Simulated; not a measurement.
This was printed by a script on the program's Python interface, for a single point in a Gaussian basis of H₇P₃Si₂, SMILES P[Si@H]1[P@@H][SiH2][P@@H]1. What did the script look like? Settings: CAM-B3LYP, def2-TZVP basis, multiplicity 1.

```xyz
12

P     2.6338   -0.6230    0.3957
Si    0.6891   -0.5629   -0.6458
P    -0.8513   -1.5587    0.5806
Si   -1.5357    0.5260    0.8250
P    -0.1348    1.4835   -0.5872
H     3.1820    0.4853   -0.3666
H     2.1767    0.2103    1.4944
H     0.7682   -1.1036   -2.0105
H    -1.7182   -1.7888   -0.5620
H    -2.9355    0.6959    0.4086
H    -1.2711    0.9897    2.1948
H    -1.0032    1.2462   -1.7271
```

Running `python run_energy.py` prints:
```text
converged              True
free_energy_ev         -43738.08687919014
reference_energy_ev    -43738.08687919014
n_frozen               0
n_occupied             [40, 40]
n_virtual              [187, 187]
<S^2> = 0.0  relativity: none
passes: {'evaluations': 14, 'products': 14}
occupied orbitals by irrep: [{'A': 40}, {'A': 40}]
Alpha     -13.230 eV  occupation 2
Alpha     -12.336 eV  occupation 2
Alpha     -11.627 eV  occupation 2
Alpha     -11.495 eV  occupation 2
Alpha     -11.009 eV  occupation 2
Alpha     -10.427 eV  occupation 2
Alpha      -9.843 eV  occupation 2
Alpha      -9.617 eV  occupation 2
Alpha      -8.558 eV  occupation 2
Alpha      -7.767 eV  occupation 2
Alpha       0.064 eV  occupation 0
Alpha       0.369 eV  occupation 0
Alpha       0.446 eV  occupation 0
Alpha       1.081 eV  occupation 0
Alpha       1.537 eV  occupation 0
Alpha       1.755 eV  occupation 0
Alpha       2.008 eV  occupation 0
Alpha       2.245 eV  occupation 0
Alpha       2.728 eV  occupation 0
Alpha       2.922 eV  occupation 0
Alpha       2.946 eV  occupation 0
Alpha       3.616 eV  occupation 0
Alpha       4.000 eV  occupation 0
Alpha       4.135 eV  occupation 0
Alpha       4.675 eV  occupation 0
Alpha       4.910 eV  occupation 0
```

The script that was run (others could print the same):

Script `run_energy.py`:
```python
"""Single point of H7P3Si2."""

from pathlib import Path
import json

import dft as az

params = {
    "basis": "def2-TZVP",
    "functional": "CAM-B3LYP",
}

GEOMETRY = """
P     2.63380   -0.62300    0.39570
Si    0.68910   -0.56290   -0.64580
P    -0.85130   -1.55870    0.58060
Si   -1.53570    0.52600    0.82500
P    -0.13480    1.48350   -0.58720
H     3.18200    0.48530   -0.36660
H     2.17670    0.21030    1.49440
H     0.76820   -1.10360   -2.01050
H    -1.71820   -1.78880   -0.56200
H    -2.93550    0.69590    0.40860
H    -1.27110    0.98970    2.19480
H    -1.00320    1.24620   -1.72710
"""

geometry = az.Crystal.molecule()
for line in GEOMETRY.strip().splitlines():
    symbol, *xyz = line.split()
    geometry = geometry.atom(symbol, [float(v) for v in xyz])

calculation = (
    geometry.calculation()
    .basis(gaussian=params["basis"])
    .functional(params["functional"])
    .orbitals()
)
done = calculation.run(threads=1, runs_dir="h7p3si2_runs")
r = done.report

for key in ("converged", "free_energy_ev", "reference_energy_ev", "n_frozen", "n_occupied", "n_virtual"):
    print(f"{key:22s} {r[key]}")

field = r["mean_field"]
print("<S^2> =", round(abs(field["state"]["spin_squared"]), 4), " relativity:", field["relativity"])
print("passes:", field["passes"])
if "symmetry" in field:
    print("occupied orbitals by irrep:", field["symmetry"]["occupied"])

lines = Path(r["orbitals_path"]).read_text().splitlines()
field_of = lambda key: [line.split("=")[1].strip() for line in lines if line.startswith(key)]
orbitals = [(27.211386 * float(e), s, float(n)) for e, s, n in zip(field_of("Ene="), field_of("Spin="), field_of("Occup="))]
homo = max(e for e, _, n in orbitals if n > 0.5)
lumo = min(e for e, _, n in orbitals if n < 0.5)
for e, spin, n in sorted(orbitals):
    if homo - 6 < e < lumo + 5:
        print(f"{spin:6s} {e:10.3f} eV  occupation {n:.0f}")
with open("h7p3si2.json", "w") as handle:
    json.dump({k: r[k] for k in ("free_energy_ev", "reference_energy_ev", "n_occupied", "n_virtual")}, handle, indent=1)
```

Total energies depend on the basis set; only differences at equal settings carry meaning. The geometry is a force-field or estimated start, not a minimum of this method, and the basis set is short of its limit. Alpha marks a spatial orbital of a restricted run, filled by both spins. Levels such as HOMO and LUMO are orbital energies: with these approximate functionals they aren't the ionisation energy and electron affinity, and their gap isn't the fundamental gap. Run time: 13 s on 1 thread of Intel(R) Xeon(R) 6975P-C (Granite Rapids) (shared host), peak memory 0.98 GiB.

(A comment or docstring line of the script was reworded after the run, the code is as it ran; lines on the test bed's own set-up are left out of the output.)
